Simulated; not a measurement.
# FePt: the cost of one run

Program: an electronic-structure code. Level of theory: DFT PBE, scalar-relativistic, plane waves, PAW. These are calculated values, not measurements.

**1. The starting structure**

Symmetry: Fm-3m, No. 225, cubic system. Conventional cell: a = 4.462 Å, b = 4.462 Å, c = 4.462 Å, α = 90.00°, β = 90.00°, γ = 90.00°. Fe (site symmetry m-3m) has 6 Pt at 2.23 Å as nearest neighbours. Around Pt (site symmetry m-3m) lie 6 Fe at 2.23 Å.

Coordinates:

```xyz
2
Lattice="0.0000 2.2309 2.2309 2.2309 0.0000 2.2309 2.2309 2.2309 0.0000" Properties=species:S:1:pos:R:3 pbc="T T T"
Fe    0.0000    0.0000    0.0000
Pt    2.2309    2.2309    2.2309
```

A structure generator made this guess: species swapped into a database cell of WN (Fm-3m, No. 225), with Fe on the W sites and Pt on the N sites. Its size is a rough estimate.

**2. Probe: one point on a coarse mesh**

input.yaml

```yaml
crystal:
  lattice:
    - [0.0, 2.23091428, 2.23091428]
    - [2.23091428, 0.0, 2.23091428]
    - [2.23091428, 2.23091428, 0.0]
  atoms:
    - { symbol: Fe, position: [0.0, 0.0, 0.0], spin: 4.0 }
    - { symbol: Pt, position: [0.5, 0.5, 0.5] }
basis:
  ecutwfc: 420
kpoints:
  mp_grid: { grid: [6, 6, 6] }
hamiltonian:
  xc: pbe
scf:
  occupations: { method: gaussian, width: 0.1 }
  lower_state_search: "off"
output:
  forces: true
  stress: true
  eigenvalues: true
  populations: true
magnetization:
  spin_polarized: true
```

On the command line:

```bash
dft run input.yaml --threads 1 --pin off --max-ram 2560MiB --backend cpu --events-out ev --progress --plain --runs-dir out
```

**Question.** How long does this run take on 1 thread of Arm Neoverse V2, shared host, and how much memory does it need?

About 1.8 s, with a peak of 0.28 GiB.
